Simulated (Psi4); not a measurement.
# SnH2OF (SMILES [OH][SnH][F]) at U-mPWPW/3-21G (Cholesky decomposition)

Aim: the vertical electron affinity of SnH2OF at U-mPWPW/3-21G (Cholesky decomposition), from 2 runs. 

The calculation is run with Psi4 1.11.

## (1) The system as given

SnH2OF: 5 atoms, total charge 0, spin state doublet. As SMILES, `[OH][SnH][F]`. The coordinates come from a PBE0-D4/def2-TZVP (4 decimals) relaxation. This is one conformer, not always the lowest.

Bond lengths: O1–Sn2 1.962 Å, Sn2–F3 1.934 Å, O1–H4 0.962 Å, Sn2–H5 1.742 Å. Angles: O1–Sn2–F3 102.5°, O1–Sn2–H5 105.8°, F3–Sn2–H5 106.5°, Sn2–O1–H4 113.4°.

## (2) Energy and one-electron properties at U-mPWPW/3-21G (Cholesky decomposition)

File fh2osn.sdf:

```

     RDKit          3D

  5  4  0  0  0  0  0  0  0  0999 V2000
   -0.6841   -1.1806    0.0208 O   0  0  0  0  0  0  0  0  0  0  0  0
    0.2954    0.4036    0.6361 Sn  0  0  0  0  0  3  0  0  0  0  0  0
   -0.0505    1.6824   -0.7731 F   0  0  0  0  0  0  0  0  0  0  0  0
   -1.4952   -0.9690   -0.4509 H   0  0  0  0  0  0  0  0  0  0  0  0
    1.9842   -0.0101    0.5255 H   0  0  0  0  0  0  0  0  0  0  0  0
  2  1  1  0
  3  2  1  0
  4  1  1  0
  5  2  1  0
M  RAD  1   2   2
M  END
$$$$
```

File run.py:

```python
import psi4
from rdkit import Chem

psi4.set_memory('1600 MB')
psi4.set_num_threads(1)
psi4.core.set_output_file('fh2osn.out', False)

rd = Chem.SDMolSupplier('fh2osn.sdf', removeHs=False, sanitize=False)[0]
xyz = rd.GetConformer().GetPositions()
atoms = '\n'.join(f'{a.GetSymbol()} {x:.4f} {y:.4f} {z:.4f}' for a, (x, y, z) in zip(rd.GetAtoms(), xyz))
m = psi4.geometry('0 2\n' + atoms + '')

options = {'reference': 'uks', 'scf_type': 'cd'}
psi4.set_options(options)

result, w = psi4.energy("mpwpw/3-21G", molecule=m, return_wfn=True)
psi4.oeprop(w, "MULTIPOLE(3)", "WIBERG_LOWDIN_INDICES", "MULLIKEN_CHARGES", title="MPWPW")
print(f'mpwpw/3-21G energy: {result:.10f} Eh')
for k, v in sorted(psi4.core.scalar_variables().items()):
    print(f'{k:45s} {v:18.10f}')
```

Launch:

```
$ python run.py
```

fh2osn.out:

```text
[...]
  Running in c1 symmetry.
[...]
  Nuclear repulsion =  278.482230979413146
[...]
  Multiplicity = 2
[...]
  Nalpha       = 35
  Nbeta        = 34
[...]
    Number of basis functions: 55
[...]
   @UKS iter   1: -6174.69260501044391   -4.38022e+00   1.54285e-02 DIIS/ADIIS
[...]
   @UKS iter  10: -6174.95675299176764   -1.39016e-08   7.44201e-07 DIIS
[...]
   @S^2 Observed:                7.514465563E-01
[...]
    Orbital Energies [Eh]
    ---------------------
    Alpha Occupied:
       1A   -1022.149669     2A   -151.006684     3A   -140.781122
       4A   -140.780970     5A   -140.780547     6A    -29.116653
       7A    -24.814636     8A    -24.814049     9A    -24.812864
      10A    -24.088041    11A    -18.676262    12A    -17.548392
      13A    -17.547880    14A    -17.546969    15A    -17.546608
      16A    -17.546031    17A     -4.581597    18A     -3.162893
      19A     -3.162250    20A     -3.161675    21A     -1.056978
      22A     -1.035470    23A     -1.025370    24A     -1.024439
      25A     -1.023976    26A     -0.964812    27A     -0.886759
      28A     -0.465609    29A     -0.382427    30A     -0.327062
      31A     -0.293404    32A     -0.287800    33A     -0.264888
      34A     -0.249818    35A     -0.181578
[...]
  @UKS Final Energy: -6174.95675299176764
   => Energetics <=
    Nuclear Repulsion Energy =            278.4822309794131456
    One-Electron Energy =               -9074.5054002913129807
    Two-Electron Energy =                2802.3401191987622951
    DFT Exchange-Correlation Energy =    -181.2737028786300186
    Empirical Dispersion Energy =           0.0000000000000000
    VV10 Nonlocal Energy =                  0.0000000000000000
    Total Energy =                      -6174.9567529917676438
[...]
 Multipole Moments:
 ------------------------------------------------------------------------------------
     Multipole            Electronic (a.u.)      Nuclear  (a.u.)        Total (a.u.)
 ------------------------------------------------------------------------------------
 L = 1.  Multiply by 2.5417464519 to convert [e a0] to [Debye]
 Dipole X            :          2.0561419           -2.3179639           -0.2618220
 Dipole Y            :          3.1883041           -3.2124695           -0.0241654
 Dipole Z            :          4.4208105           -4.1032330            0.3175775
 Magnitude           :                                                    0.4122987
 L = 2.  Multiply by 1.3450342976 to convert [e a0^2] to [Debye ang]
 Quadrupole XX       :        -71.8031876           46.6466518          -25.1565358
 Quadrupole XY       :        -33.9810648           34.8161755            0.8351107
[...]
  Mulliken Charges: (a.u.)
   Center  Symbol    Alpha    Beta     Spin     Total
       1     O     4.41006  4.21945  0.19061 -0.62951
       2    SN    24.87655 24.34171  0.53484  0.78173
       3     F     4.72756  4.63855  0.08901 -0.36612
       4     H     0.31626  0.32177 -0.00551  0.36196
       5     H     0.66956  0.47851  0.19105 -0.14807
   Total alpha = 35.00000, Total beta = 34.00000, Total charge = -0.00000
  Wiberg Bond Indices using Orthogonal Lowdin Orbitals:
  Total Bond Index:
[...]
```

The script printed:

```text
mpwpw/3-21G energy: -6174.9567529918 Eh
CURRENT ENERGY                                  -6174.9567529918
CURRENT REFERENCE ENERGY                        -6174.9567529918
DD SOLVATION ENERGY                                 0.0000000000
DFT FUNCTIONAL TOTAL ENERGY                     -6174.9567529918
DFT TOTAL ENERGY                                -6174.9567529918
DFT VV10 ENERGY                                     0.0000000000
DFT XC ENERGY                                    -181.2737028786
GRID ELECTRONS ALPHA                               34.9999959108
GRID ELECTRONS BETA                                33.9999955784
GRID ELECTRONS TOTAL                               68.9999914892
NUCLEAR REPULSION ENERGY                          278.4822309794
ONE-ELECTRON ENERGY                             -9074.5054002913
PCM POLARIZATION ENERGY                             0.0000000000
PE ENERGY                                           0.0000000000
SCF ITERATION ENERGY                            -6174.9567529918
SCF ITERATIONS                                     10.0000000000
SCF TOTAL ENERGY                                -6174.9567529918
TWO-ELECTRON ENERGY                              2802.3401191988
XC GRID RADIAL POINTS                              75.0000000000
XC GRID SPHERICAL POINTS                          302.0000000000
XC GRID TOTAL POINTS                           108856.0000000000
```

Wall time 4.5 s (1 thread of Intel Xeon Platinum 8488C (Sapphire Rapids), shared host); peak memory 0.34 GiB.

Atomic charges (e):

| atom | Mulliken |
| --- | --- |
| O1 | -0.630 |
| Sn2 | +0.782 |
| F3 | -0.366 |
| H4 | +0.362 |
| H5 | -0.148 |

## (3) The singlet anion

File input.dat:

```
memory 1.6 GB

molecule {
  -1 1
  O     -0.684100    -1.180600     0.020800
  Sn     0.295400     0.403600     0.636100
  F     -0.050500     1.682400    -0.773100
  H     -1.495200    -0.969000    -0.450900
  H      1.984200    -0.010100     0.525500
  units angstrom
}

set reference uks
set scf_type cd

e_tot, wfn = energy('mpwpw/3-21G', return_wfn=True)
oeprop(wfn, 'MULTIPOLE(3)', 'WIBERG_LOWDIN_INDICES', 'MULLIKEN_CHARGES')
```

Launch:

```
$ psi4 -i input.dat -o output.dat -n 1
```

output.dat, shortened:

```text
[...]
  Running in c1 symmetry.
[...]
  Nuclear repulsion =  278.482230979413146
[...]
  Multiplicity = 1
[...]
  Nalpha       = 35
  Nbeta        = 35
[...]
    Number of basis functions: 55
[...]
   @UKS iter   1: -6174.60621850977986   -4.29384e+00   1.72921e-02 DIIS/ADIIS
[...]
   @UKS iter  10: -6174.99049615288186   -8.81755e-09   4.02571e-07 DIIS
[...]
   @S^2 Observed:               -7.105427358E-14
[...]
  @UKS Final Energy: -6174.99049615288186
   => Energetics <=
    Nuclear Repulsion Energy =            278.4822309794131456
    One-Electron Energy =               -9092.5489372428019124
    Two-Electron Energy =                2820.6732173514210444
    DFT Exchange-Correlation Energy =    -181.5970072409133707
    Empirical Dispersion Energy =           0.0000000000000000
    VV10 Nonlocal Energy =                  0.0000000000000000
    Total Energy =                      -6174.9904961528818603
[...]
 Multipole Moments:
 ------------------------------------------------------------------------------------
     Multipole            Electronic (a.u.)      Nuclear  (a.u.)        Total (a.u.)
 ------------------------------------------------------------------------------------
 L = 1.  Multiply by 2.5417464519 to convert [e a0] to [Debye]
 Dipole X            :          2.0321730           -2.3179639           -0.2857909
 Dipole Y            :          3.1404361           -3.2124695           -0.0720334
 Dipole Z            :          3.6156755           -4.1032330           -0.4875575
 Magnitude           :                                                    0.5697171
 L = 2.  Multiply by 1.3450342976 to convert [e a0^2] to [Debye ang]
 Quadrupole XX       :        -78.1161376           46.6466518          -31.4694857
 Quadrupole XY       :        -34.1616548           34.8161755            0.6545207
[...]
  Mulliken Charges: (a.u.)
   Center  Symbol    Alpha    Beta     Spin     Total
       1     O     4.36213  4.36213  0.00000 -0.72425
       2    SN    24.89946 24.89946  0.00000  0.20108
       3     F     4.72791  4.72791  0.00000 -0.45583
       4     H     0.35527  0.35527  0.00000  0.28947
       5     H     0.65523  0.65523  0.00000 -0.31047
   Total alpha = 35.00000, Total beta = 35.00000, Total charge = -1.00000
  Wiberg Bond Indices using Orthogonal Lowdin Orbitals:
  Total Bond Index:
[...]
```

Wall time 4.2 s (1 thread of Intel Xeon Platinum 8488C (Sapphire Rapids), shared host); peak memory 0.32 GiB.

Atomic charges (e):

```
atom  Mulliken
  O1    -0.724
 Sn2    +0.201
  F3    -0.456
  H4    +0.289
  H5    -0.310
```

## (4) Summary of results

Level: U-mPWPW/3-21G (Cholesky decomposition).

| quantity | value |
| --- | --- |
| doublet SnH2OF: total energy | -6174.95675 Eh |
| doublet SnH2OF: dipole moment | 1.05 D |
| doublet SnH2OF: HOMO energy (highest over α and β) | -4.94 eV |
| doublet SnH2OF: LUMO energy (lowest over α and β) | -4.05 eV |
| doublet SnH2OF: ⟨S²⟩ | 0.751 |
| singlet anion: total energy | -6174.99050 Eh |
| singlet anion: HOMO energy | 2.21 eV |
| singlet anion: LUMO energy | 5.61 eV |
| singlet anion: HOMO–LUMO gap (to an unbound level, set by the basis) | 3.40 eV |
| vertical electron affinity (to the singlet anion) | 0.918 eV |

At fixed nuclei the extra electron is bound by 0.92 eV (88.6 kJ/mol). The basis has no diffuse functions, so the error can be as large as this value. Relativity is left out (doublet SnH2OF) although the molecule holds a heavy atom. Mulliken charges (singlet anion) run from -0.72 on O1 to +0.29 on H4. The HOMO (singlet anion) lies at positive energy, 2.21 eV, as semi-local functionals often give for anions; only total energies tell whether the electron is bound. Relativity is left out (singlet anion) although the molecule holds a heavy atom.
